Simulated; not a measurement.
# ClFGeH2O: molecular dynamics, part 2 of 2

Purpose: to follow the molecule's vibrations and see whether its bonds hold. The start is relaxed first. Runs: 100 steps of 0.5 fs under a Langevin thermostat at 300 K; 100 steps of 0.25 fs under a Nosé-Hoover thermostat at 200 K; 100 steps of 0.5 fs under a Langevin thermostat at 1000 K. SMILES of the start: [OH][Ge@@H]([F])[Cl].

RKS B3LYP-D4/def2-SVP.

**10. Positions and forces**

Positions (Å) and forces (eV/Å):

```xyz
6
time_fs=3.0 T=163 dE=0.0193
Ge    0.024    0.009   -0.004   -0.598   -0.365    0.334
O     0.008   -0.134    1.753   -0.320    0.055   -0.015
H    -0.884   -0.106    2.140    0.215   -0.012   -0.065
H     1.449    0.011   -0.423    0.690    0.020   -0.300
Cl   -1.085    1.719   -0.674   -0.078    0.086   -0.027
F    -0.802   -1.379   -0.669    0.091    0.216    0.073
6
time_fs=6.2 T=158 dE=0.0218
Ge    0.018    0.014   -0.003   -0.052   -0.708    0.325
O     0.019   -0.146    1.757    0.036    0.091   -0.327
H    -0.861   -0.133    2.147   -0.232   -0.007    0.156
H     1.475    0.013   -0.394    0.233    0.032   -0.237
Cl   -1.081    1.718   -0.679   -0.158    0.182   -0.057
F    -0.800   -1.387   -0.670    0.172    0.410    0.139
6
time_fs=9.5 T=116 dE=0.0436
Ge    0.011    0.019   -0.001    0.847   -0.961    0.189
O     0.031   -0.157    1.760   -0.379    0.128   -0.195
H    -0.851   -0.160    2.166    0.149   -0.009   -0.038
H     1.521    0.019   -0.389   -0.595    0.037   -0.049
Cl   -1.076    1.717   -0.684   -0.235    0.273   -0.083
F    -0.796   -1.393   -0.670    0.213    0.532    0.177
6
time_fs=12.5 T=97 dE=0.0532
Ge    0.006    0.022    0.000    0.959   -1.087    0.217
O     0.040   -0.167    1.761   -0.353    0.151   -0.226
H    -0.834   -0.186    2.182    0.107   -0.004   -0.048
H     1.517    0.027   -0.389   -0.620    0.036   -0.040
Cl   -1.072    1.717   -0.688   -0.297    0.333   -0.091
F    -0.792   -1.396   -0.669    0.204    0.570    0.188
6
time_fs=15.5 T=112 dE=0.0458
Ge    0.002    0.024    0.002    0.342   -1.102    0.393
O     0.047   -0.176    1.761    0.002    0.182   -0.390
H    -0.811   -0.213    2.196   -0.250   -0.012    0.104
H     1.466    0.039   -0.395    0.103    0.035   -0.201
Cl   -1.069    1.718   -0.693   -0.347    0.364   -0.079
F    -0.787   -1.397   -0.667    0.150    0.533    0.173
6
time_fs=18.8 T=89 dE=0.0579
Ge   -0.002    0.025    0.004   -0.168   -0.994    0.478
O     0.054   -0.185    1.759   -0.378    0.164   -0.080
H    -0.802   -0.243    2.216    0.168    0.020   -0.166
H     1.422    0.055   -0.420    0.714    0.033   -0.309
Cl   -1.067    1.720   -0.698   -0.386    0.369   -0.050
F    -0.781   -1.395   -0.665    0.051    0.407    0.127
6
time_fs=22.0 T=119 dE=0.0427
Ge   -0.005    0.024    0.008    0.562   -0.738    0.133
O     0.059   -0.193    1.756   -0.071    0.181   -0.114
H    -0.783   -0.271    2.224   -0.085    0.009   -0.063
H     1.438    0.074   -0.473    0.064   -0.006   -0.010
Cl   -1.066    1.723   -0.704   -0.397    0.339   -0.004
F    -0.775   -1.391   -0.661   -0.072    0.215    0.058
6
time_fs=25.0 T=85 dE=0.0603
Ge   -0.008    0.023    0.011    1.264   -0.410   -0.264
O     0.063   -0.199    1.752    0.106    0.192   -0.072
H    -0.771   -0.296    2.224   -0.223   -0.005    0.004
H     1.460    0.091   -0.523   -0.566   -0.058    0.303
Cl   -1.066    1.726   -0.709   -0.383    0.279    0.050
F    -0.769   -1.386   -0.658   -0.198    0.002   -0.022
```

Reading of run 2. Against a set 200 K the second half averages 104 K with a spread of 9 K; 8 meV/atom has gone into potential energy, and a thermostat that acts over some 100 fs has not made it up in 25 fs. The conserved energy strays from its start by at most 0.01 meV/atom, under 0.1 % of the mean kinetic energy, so a step of 0.25 fs is short enough over this time. No bond forms or breaks.

**11. Run 3**

100 steps of 0.5 fs under a Langevin thermostat at 1000 K, from the relaxed start.

input.yaml reads:

```yaml
crystal:
  periodic: [false, false, false]
  atoms:
    - { symbol: Ge, position_ang: [0.02903, 0.002815, -0.003946] }
    - { symbol: O, position_ang: [-0.004647, -0.122373, 1.748296] }
    - { symbol: H, position_ang: [-0.893112, -0.082235, 2.130121] }
    - { symbol: H, position_ang: [1.478014, 0.010779, -0.473785] }
    - { symbol: Cl, position_ang: [-1.090328, 1.720068, -0.670389] }
    - { symbol: F, position_ang: [-0.803756, -1.369854, -0.668097] }
basis:
  gaussian: { orbitals: def2-SVP }
hamiltonian:
  xc: b3lyp
  dispersion: d4
md:
  timestep: 0.5
  n_steps: 100
  ensemble: nvt_langevin
  temperature: 1000.0
  initial_velocities: maxwell_boltzmann
  seed: 739330
  friction: 0.02
```

Command:

```console
$ dft run input.yaml --threads 1 --pin off --max-ram 2048MiB --backend cpu --events-out ev --progress --plain --runs-dir out
```

What it wrote, cut to the lines that bear on the results:

```text
Warning: RAYON_NUM_THREADS=1 ignored (pool sized by the plan → 1); use --threads N
[...]
Functional definition: B3LYP
[...]
892 factors; integrals over basis functions are off by at most 3.6e-4 eV
[...]
mean field -73826.84962331 eV, -2713.0866820206 hartree, gradient 3.7e-5 eV, S^2 0.000000; 0 other end points of the search recorded, 0 dependent functions left out
[...]
reference -73826.84982766 eV, -2713.0866895305 hartree; 34, 34 occupied and 54, 54 virtual orbitals, 892 factors
md step     0: t =     0.00 fs  T =   833.3 K  F+E_penalty+E_count = -73827.05106110 eV  E_kin = 0.646300 eV  (25 SCF iters)
[...]
md step    12: t =     6.00 fs  T =   690.7 K  F+E_penalty+E_count = -73826.84548760 eV  E_kin = 0.535717 eV  (27 SCF iters, 3 dispersion substeps)
[...]
md step    24: t =    12.00 fs  T =   408.2 K  F+E_penalty+E_count = -73826.59800340 eV  E_kin = 0.316584 eV  (24 SCF iters, 3 dispersion substeps)
[...]
md step    36: t =    18.00 fs  T =   846.6 K  F+E_penalty+E_count = -73826.76610319 eV  E_kin = 0.656603 eV  (26 SCF iters, 3 dispersion substeps)
[...]
md step    48: t =    24.00 fs  T =  1140.8 K  F+E_penalty+E_count = -73826.79336507 eV  E_kin = 0.884750 eV  (27 SCF iters, 3 dispersion substeps)
md step    49: t =    24.50 fs  T =  1077.6 K  F+E_penalty+E_count = -73826.76944208 eV  E_kin = 0.835705 eV  (27 SCF iters, 3 dispersion substeps)
```

**12. More of the same log: dynamics from the start**

Output, continued, cut to the lines that bear on the results:

```text
md step    50: t =    25.00 fs  T =  1072.9 K  F+E_penalty+E_count = -73826.73954194 eV  E_kin = 0.832111 eV  (27 SCF iters, 3 dispersion substeps)
[...]
md step    62: t =    31.00 fs  T =  1126.1 K  F+E_penalty+E_count = -73826.61326867 eV  E_kin = 0.873328 eV  (28 SCF iters, 3 dispersion substeps)
[...]
md step    74: t =    37.00 fs  T =   973.6 K  F+E_penalty+E_count = -73826.50765313 eV  E_kin = 0.755115 eV  (28 SCF iters, 3 dispersion substeps)
[...]
md step    86: t =    43.00 fs  T =   962.5 K  F+E_penalty+E_count = -73826.67933016 eV  E_kin = 0.746463 eV  (27 SCF iters, 3 dispersion substeps)
[...]
md step    98: t =    49.00 fs  T =  1201.1 K  F+E_penalty+E_count = -73826.89945311 eV  E_kin = 0.931508 eV  (27 SCF iters, 3 dispersion substeps)
[...]
md step    99: t =    49.50 fs  T =  1260.3 K  F+E_penalty+E_count = -73826.90186646 eV  E_kin = 0.977452 eV  (27 SCF iters, 3 dispersion substeps)
[...]
md step   100: t =    50.00 fs  T =  1338.8 K  F+E_penalty+E_count = -73826.90033772 eV  E_kin = 1.038345 eV  (27 SCF iters, 3 dispersion substeps)
Total energy: -73826.90053770 eV, -2713.0885530899 hartree
Atom 0 at     0.048990     0.103436     0.000139 Å, force    -0.826488     0.160648    -1.532126 eV/Å
Atom 1 at    -0.299174    -0.373502     1.632859 Å, force     0.790761     0.109949     0.283940 eV/Å
Atom 2 at    -1.076791    -0.918133     1.671400 Å, force    -0.889018    -0.534236     0.227291 eV/Å
Atom 3 at     1.503912     0.305899    -0.303332 Å, force     0.482492     0.030564     0.144215 eV/Å
Atom 4 at    -1.155888     1.794027    -0.566927 Å, force     0.043127     0.368009     0.195070 eV/Å
Atom 5 at    -0.622938    -1.015920    -1.183386 Å, force     0.399126    -0.134934     0.681610 eV/Å
Dipole moment:     0.192776    -0.145106     0.250381 e Å
```

Wall time 6 min (1 thread of Arm Neoverse V1, shared host); peak memory 0.18 GiB.

**13. The trajectory**

One step in 8; energies are changes from step 0:

```csv
time (fs),T (K),potential energy change (meV/atom)
0.0,833,0.0
4.0,834,22.8
8.0,541,52.0
12.0,408,75.5
16.0,910,49.7
20.0,911,44.2
24.0,1141,42.9
28.0,1017,76.4
32.0,1126,74.2
36.0,912,92.8
40.0,1003,72.2
44.0,970,56.1
48.0,1185,29.4
50.0,1339,25.1
```

time (fs), T (K) and a bar:
```
      0.0        833 #############
      2.0        621 ######
      4.5        863 ##############
      6.5        592 ######
      8.5        562 #####
     11.0        422 
     13.0        580 #####
     15.0        753 ###########
     17.5        897 ################
     19.5        883 ###############
     21.5       1014 ###################
     24.0       1141 ########################
     26.0        955 #################
     28.5        960 ##################
     30.5       1001 ###################
     32.5       1105 ######################
     35.0       1005 ###################
     37.0        974 ##################
     39.0        942 #################
     41.5       1084 ######################
     43.5        960 ##################
     45.5        946 #################
     48.0       1185 #########################
     50.0       1339 ##############################
```

**14. Positions and forces**

Positions (Å) and forces (eV/Å):

```xyz
6
time_fs=6.0 T=691 dE=0.2056
Ge    0.039    0.008   -0.006    0.080   -0.256   -1.705
O    -0.069   -0.127    1.673    1.041   -0.064    1.819
H    -0.962   -0.166    1.963   -1.408   -0.035    0.789
H     1.477   -0.229   -0.342    0.567    0.405   -0.380
Cl   -1.091    1.719   -0.631    0.084    0.178   -0.227
F    -0.788   -1.362   -0.661   -0.363   -0.228   -0.297
6
time_fs=12.5 T=504 dE=0.4419
Ge    0.051    0.021   -0.010    1.205   -0.720   -3.492
O    -0.148   -0.117    1.621   -1.495   -0.490    4.568
H    -1.083   -0.234    1.938    1.225    0.227   -0.345
H     1.560   -0.344   -0.351   -0.832    0.857    0.039
Cl   -1.112    1.722   -0.599    0.192    0.313   -0.393
F    -0.796   -1.337   -0.678   -0.296   -0.186   -0.378
6
time_fs=19.0 T=873 dE=0.2717
Ge    0.077    0.044   -0.025   -2.094   -0.774    0.038
O    -0.258   -0.133    1.657    0.881   -0.087    1.212
H    -1.166   -0.297    1.916   -0.386    0.006   -0.088
H     1.478   -0.196   -0.341    1.384    0.268   -0.319
Cl   -1.116    1.715   -0.578    0.106    0.648   -0.516
F    -0.807   -1.289   -0.722    0.109   -0.060   -0.326
6
time_fs=25.0 T=1073 dE=0.3115
Ge    0.100    0.056   -0.041   -1.090   -0.390    1.557
O    -0.335   -0.174    1.697    2.663    0.293   -0.976
H    -1.234   -0.332    1.932   -1.343   -0.183   -0.134
H     1.644    0.132   -0.359   -0.926   -0.145    0.261
Cl   -1.124    1.720   -0.587    0.127    0.593   -0.410
F    -0.805   -1.231   -0.791    0.569   -0.168   -0.298
6
time_fs=31.0 T=1126 dE=0.4378
Ge    0.104    0.063   -0.045   -1.729    0.366    2.190
O    -0.368   -0.222    1.736    1.298    0.121   -1.614
H    -1.312   -0.414    1.868    0.171    0.066   -0.426
H     1.588    0.433   -0.358   -0.490   -0.673    0.252
Cl   -1.129    1.737   -0.591    0.047    0.484   -0.225
F    -0.790   -1.166   -0.888    0.703   -0.365   -0.176
6
time_fs=37.5 T=1060 dE=0.5267
Ge    0.088    0.082   -0.034   -2.732   -0.275    1.552
O    -0.365   -0.268    1.736   -0.238   -0.210   -2.435
H    -1.315   -0.523    1.578    0.892    0.201    0.650
H     1.428    0.521   -0.406    1.517   -0.270   -0.107
Cl   -1.131    1.746   -0.591   -0.284    0.671   -0.075
F    -0.761   -1.109   -1.011    0.845   -0.117    0.416
6
time_fs=44.0 T=970 dE=0.3369
Ge    0.064    0.093   -0.017    0.190    0.372   -0.512
O    -0.322   -0.316    1.696   -0.117   -0.294   -1.563
H    -1.221   -0.677    1.546    0.170    0.015    0.744
H     1.553    0.479   -0.405   -0.753   -0.647    0.479
Cl   -1.138    1.773   -0.581   -0.199    0.540    0.065
F    -0.694   -1.064   -1.121    0.709    0.013    0.786
6
time_fs=50.0 T=1339 dE=0.1507
Ge    0.049    0.103    0.000   -0.827    0.161   -1.532
O    -0.299   -0.373    1.633    0.791    0.110    0.284
H    -1.077   -0.918    1.671   -0.889   -0.534    0.227
H     1.504    0.306   -0.303    0.482    0.031    0.144
Cl   -1.156    1.794   -0.567    0.043    0.368    0.195
F    -0.623   -1.016   -1.183    0.399   -0.135    0.682
```

Reading of run 3. Against a set 1000 K the second half averages 1029 K with a spread of 94 K. No bond forms or breaks.

**15. What came out**

This closing draws on all 2 parts.

| quantity | value |
| --- | --- |
| relaxation of the start | 8 moves, 0.161 eV lower |
| run 1: length | 100 steps of 0.5 fs |
| run 1: temperature, first and last step | 250 and 294 K |
| run 1: temperature, second half | mean 294 K, from 138 to 568 K |
| run 1: potential energy, second half | +11 meV/atom from this run's first step |
| run 1: bonds formed or broken | 0 |
| run 2: length | 100 steps of 0.25 fs |
| run 2: temperature, first and last step | 200 and 85 K |
| run 2: temperature, second half | mean 104 K, from 85 to 119 K |
| run 2: potential energy, second half | +8 meV/atom from this run's first step |
| run 2: largest change of the conserved energy | 0.01 meV/atom |
| run 2: bonds formed or broken | 0 |
| run 3: length | 100 steps of 0.5 fs |
| run 3: temperature, first and last step | 833 and 1339 K |
| run 3: temperature, second half | mean 1029 K, from 895 to 1339 K |
| run 3: potential energy, second half | +66 meV/atom from this run's first step |
| run 3: bonds formed or broken | 0 |

**Reading.** Mean temperatures of the second halves: 294 K, 104 K, 1029 K. No bond formed or broke in any run. 50 fs on 6 atoms is far too short and small for converged averages. The nuclei move classically, without zero-point motion, which matters most for hydrogen.
